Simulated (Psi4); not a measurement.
# SiCl3O (SMILES [O][Si](Cl)(Cl)Cl) at UTPSSh/def2-SVP

Aim: the vertical ionisation energy of SiCl3O at UTPSSh/def2-SVP, from 2 runs. 

The calculation is run with Psi4 1.11.

4 further runs of the same task are left out: 4 that didn't finish. Runs told in other sessions of the task aren't counted.

### Step 1. The system as given

The species is SiCl3O (5 atoms), meant as a doublet with charge 0. As SMILES, `[O][Si](Cl)(Cl)Cl`. The coordinates come from a PBE0-D4/def2-TZVP relaxation.

Bond lengths: O1–Si2 1.645 Å, Si2–Cl3 2.018 Å, Si2–Cl4 2.020 Å, Si2–Cl5 2.018 Å. Angles: O1–Si2–Cl3 111.8°, O1–Si2–Cl4 100.7°, O1–Si2–Cl5 111.8°, Cl3–Si2–Cl4 111.9°, Cl3–Si2–Cl5 108.6°, Cl4–Si2–Cl5 111.9°.

### Step 2. Energy and forces at UTPSSh/def2-SVP

Contents of job.py:

```python
import psi4

psi4.set_memory('2200 MB')
psi4.set_num_threads(1)
psi4.set_output_file('cl3osi.out', False)

mol = psi4.geometry("""
0 2
O      1.54012679    -2.02351873     1.96399236
Si     0.07294343    -0.03552685     0.07747877
Cl    -2.90356419     1.61684967     1.79618468
Cl    -1.02574334    -2.39144841    -2.71874898
Cl     2.41053464     2.69456048    -1.19733047
units bohr
symmetry c1
no_reorient
no_com
""")

psi4.set_options({
    'basis': 'def2-SVP',
    'reference': 'uks',
    'puream': True,
    'e_convergence': 1e-09,
    'd_convergence': 1e-08,
    'scf_type': 'pk',
    'dft_radial_points': 99,
    'dft_spherical_points': 590,
    'maxiter': 100,
})

e, wfn = psi4.gradient('tpssh', molecule=mol, return_wfn=True)
psi4.oeprop(wfn, 'QUADRUPOLE', 'DIPOLE', 'LOWDIN_CHARGES', title='TPSSH')
print('gradient / Eh bohr^-1')
print(e.np.round(6))
print(f'energy = {wfn.energy():.10f} Eh')
for k, v in sorted(psi4.core.scalar_variables().items()):
    print(f'{k:45s} {v:18.10f}')
```

Started as:

```console
python job.py
```

cl3osi.out:

```text
[...]
  Running in c1 symmetry.
[...]
  Nuclear repulsion =  433.997072803085700
[...]
  Multiplicity = 2
[...]
  Nalpha       = 37
  Nbeta        = 36
[...]
    Number of basis functions: 86
[...]
   @UKS iter   1: -1744.43624125810697    3.81494e-01   1.01645e-02 ADIIS/DIIS
[...]
   @UKS iter  20: -1744.89888581530749   -6.13909e-12   3.39855e-09 DIIS
[...]
   @S^2 Observed:                7.530888477E-01
[...]
  @UKS Final Energy: -1744.89888581530749
   => Energetics <=
    Nuclear Repulsion Energy =            433.9970728030857003
    One-Electron Energy =               -3274.5435445808861914
    Two-Electron Energy =                1198.9217000373448627
    DFT Exchange-Correlation Energy =    -103.2741140748519513
    Empirical Dispersion Energy =           0.0000000000000000
    VV10 Nonlocal Energy =                  0.0000000000000000
    Total Energy =                      -1744.8988858153074943
  UHF NO Occupations:
  HONO-2 :   35  A 1.9994631
  HONO-1 :   36  A 1.9993843
[...]
  -Total Gradient:
     Atom            X                  Y                   Z
    ------   -----------------  -----------------  -----------------
       1       -0.005711226916     0.008665858801    -0.007025406951
       2        0.000361797804    -0.003435101806    -0.000647364116
       3        0.008422917522    -0.004515452963    -0.004214347352
       4        0.003064785198     0.006736081975     0.007879581521
       5       -0.006136639636    -0.007484703846     0.003999210155
[...]
 Multipole Moments:
 ------------------------------------------------------------------------------------
     Multipole            Electronic (a.u.)      Nuclear  (a.u.)        Total (a.u.)
 ------------------------------------------------------------------------------------
 L = 1.  Multiply by 2.5417464519 to convert [e a0] to [Debye]
 Dipole X            :         12.3048828          -12.4769168           -0.1720340
 Dipole Y            :        -15.7493568           15.9538238            0.2044671
 Dipole Z            :         19.0094336          -19.2415694           -0.2321359
 Magnitude           :                                                    0.3539626
 L = 2.  Multiply by 1.3450342976 to convert [e a0^2] to [Debye ang]
 Quadrupole XX       :       -319.9945287          279.0401128          -40.9544160
 Quadrupole XY       :        -46.6115937           47.3451030            0.7335092
[...]
```

The script printed:

```text
gradient / Eh bohr^-1
[[-0.005711  0.008666 -0.007025]
 [ 0.000362 -0.003435 -0.000647]
 [ 0.008423 -0.004515 -0.004214]
 [ 0.003065  0.006736  0.00788 ]
 [-0.006137 -0.007485  0.003999]]
energy = -1744.8988858153 Eh
CURRENT ENERGY                                  -1744.8988858153
CURRENT REFERENCE ENERGY                        -1744.8988858153
DD SOLVATION ENERGY                                 0.0000000000
DFT FUNCTIONAL TOTAL ENERGY                     -1744.8988858153
DFT TOTAL ENERGY                                -1744.8988858153
DFT VV10 ENERGY                                     0.0000000000
DFT XC ENERGY                                    -103.2741140749
GRID ELECTRONS ALPHA                               36.9999993820
GRID ELECTRONS BETA                                35.9999993601
GRID ELECTRONS TOTAL                               72.9999987421
NUCLEAR REPULSION ENERGY                          433.9970728031
ONE-ELECTRON ENERGY                             -3274.5435445809
PCM POLARIZATION ENERGY                             0.0000000000
PE ENERGY                                           0.0000000000
SCF ITERATION ENERGY                            -1744.8988858153
SCF ITERATIONS                                     20.0000000000
SCF TOTAL ENERGY                                -1744.8988858153
TWO-ELECTRON ENERGY                              1198.9217000373
XC GRID RADIAL POINTS                              99.0000000000
XC GRID SPHERICAL POINTS                          590.0000000000
XC GRID TOTAL POINTS                           271524.0000000000
```

Run time: 80 s. Hardware: 1 thread of Intel Xeon Platinum 8259CL at 2.50GHz (Skylake/Cascade Lake), shared host; peak memory 0.93 GiB.

### Step 3. The singlet cation

Contents of job.py:

```python
import psi4

psi4.set_memory(2200000000)
psi4.set_num_threads(1)
psi4.core.set_output_file('output.dat', False)

mol = psi4.geometry("""
1 1
O
Si 1 1.645024
Cl 2 2.018095 1 111.83626
Cl 2 2.020346 1 100.6998 3 -118.9779
Cl 2 2.018022 1 111.8008 4 -118.99777
symmetry c1
no_reorient
no_com
""")

options = {'basis': 'def2-SVP', 'reference': 'rks', 'puream': True, 'e_convergence': 1e-09, 'd_convergence': 1e-08, 'scf_type': 'pk', 'dft_radial_points': 99, 'dft_spherical_points': 590}
psi4.set_options(options)

e, wfn = psi4.gradient("tpssh", molecule=mol, return_wfn=True)
psi4.oeprop(wfn, "MAYER_INDICES", "QUADRUPOLE", "MULLIKEN_CHARGES", title="TPSSH")
print('gradient / Eh bohr^-1')
print(e.np.round(6))
print(f'energy = {wfn.energy():.10f} Eh')
```

Started as:

```console
python job.py
```

output.dat:

```text
[...]
  Running in c1 symmetry.
[...]
  Nuclear repulsion =  433.997050235037648
[...]
  Multiplicity = 1
[...]
  Nalpha       = 36
  Nbeta        = 36
[...]
    Number of basis functions: 86
[...]
   @RKS iter   1: -1743.91422398833515    9.03511e-01   1.03969e-02 ADIIS/DIIS
[...]
   @RKS iter  46: -1744.44324031101200    0.00000e+00   4.73065e-09 DIIS
[...]
  @RKS Final Energy: -1744.44324031101200
   => Energetics <=
    Nuclear Repulsion Energy =            433.9970502350376478
    One-Electron Energy =               -3257.2481368212929738
    Two-Electron Energy =                1181.6725728366234307
    DFT Exchange-Correlation Energy =    -102.8647265613799107
    Empirical Dispersion Energy =           0.0000000000000000
    VV10 Nonlocal Energy =                  0.0000000000000000
    Total Energy =                      -1744.4432403110120049
[...]
  -Total Gradient:
     Atom            X                  Y                   Z
    ------   -----------------  -----------------  -----------------
       1        0.004530215011    -0.008422223364    -0.003615663707
       2       -0.007149918978     0.008245084149     0.001977267168
       3        0.000886791890     0.007901690948    -0.004869387626
       4        0.009517292094    -0.003605656476     0.005837915715
       5       -0.007810331140    -0.004108151021     0.000652920782
[...]
 Multipole Moments:
 ------------------------------------------------------------------------------------
     Multipole            Electronic (a.u.)      Nuclear  (a.u.)        Total (a.u.)
 ------------------------------------------------------------------------------------
 L = 1.  Multiply by 2.5417464519 to convert [e a0] to [Debye]
 Dipole X            :         -0.1989539            0.0409744           -0.1579795
 Dipole Y            :          0.2023805           -0.0227019            0.1796786
 Dipole Z            :          1.4192705           -1.0072986            0.4119719
 Magnitude           :                                                    0.4764061
 L = 2.  Multiply by 1.3450342976 to convert [e a0^2] to [Debye ang]
 Quadrupole XX       :       -367.1424383          335.9880862          -31.1543521
 Quadrupole XY       :          4.8728122           -5.4101597           -0.5373475
[...]
  Mulliken Charges: (a.u.)
   Center  Symbol    Alpha    Beta     Spin     Total
       1     O     4.04717  4.04717  0.00000 -0.09435
       2    SI     6.59493  6.59493  0.00000  0.81013
       3    CL     8.46823  8.46823  0.00000  0.06355
       4    CL     8.43119  8.43119  0.00000  0.13763
       5    CL     8.45848  8.45848  0.00000  0.08304
   Total alpha = 36.00000, Total beta = 36.00000, Total charge =  1.00000
  Mayer Bond Indices:
[...]
```

The script printed:

```text
gradient / Eh bohr^-1
[[ 0.00453  -0.008422 -0.003616]
 [-0.00715   0.008245  0.001977]
 [ 0.000887  0.007902 -0.004869]
 [ 0.009517 -0.003606  0.005838]
 [-0.00781  -0.004108  0.000653]]
energy = -1744.4432403110 Eh
```

Run time: 1.8 min. Hardware: 1 thread of Intel Xeon Platinum 8259CL at 2.50GHz (Skylake/Cascade Lake), shared host; peak memory 0.92 GiB.

### Step 4. Results

At UTPSSh/def2-SVP:

| quantity | value |
| --- | --- |
| doublet SiCl3O: total energy | -1744.89889 Eh |
| doublet SiCl3O: dipole moment | 0.90 D |
| doublet SiCl3O: HOMO energy (highest over α and β) | -8.55 eV |
| doublet SiCl3O: LUMO energy (lowest over α and β) | -6.18 eV |
| doublet SiCl3O: ⟨S²⟩ | 0.753 |
| doublet SiCl3O: largest force on an atom | 0.644 eV/Å |
| singlet cation: total energy | -1744.44324 Eh |
| singlet cation: HOMO energy | -14.80 eV |
| singlet cation: LUMO energy | -14.44 eV |
| singlet cation: HOMO–LUMO gap | 0.36 eV |
| singlet cation: largest force on an atom | 0.603 eV/Å |
| vertical ionisation energy (to the singlet cation) | 12.399 eV |

**Reading.** Removing an electron at fixed nuclei costs 12.40 eV (286 kcal/mol). The largest force (doublet SiCl3O) is 0.64 eV/Å: the shape isn't a stationary point for this species at this level. Only the singlet of the ionised species was computed; a triplet could lie lower.
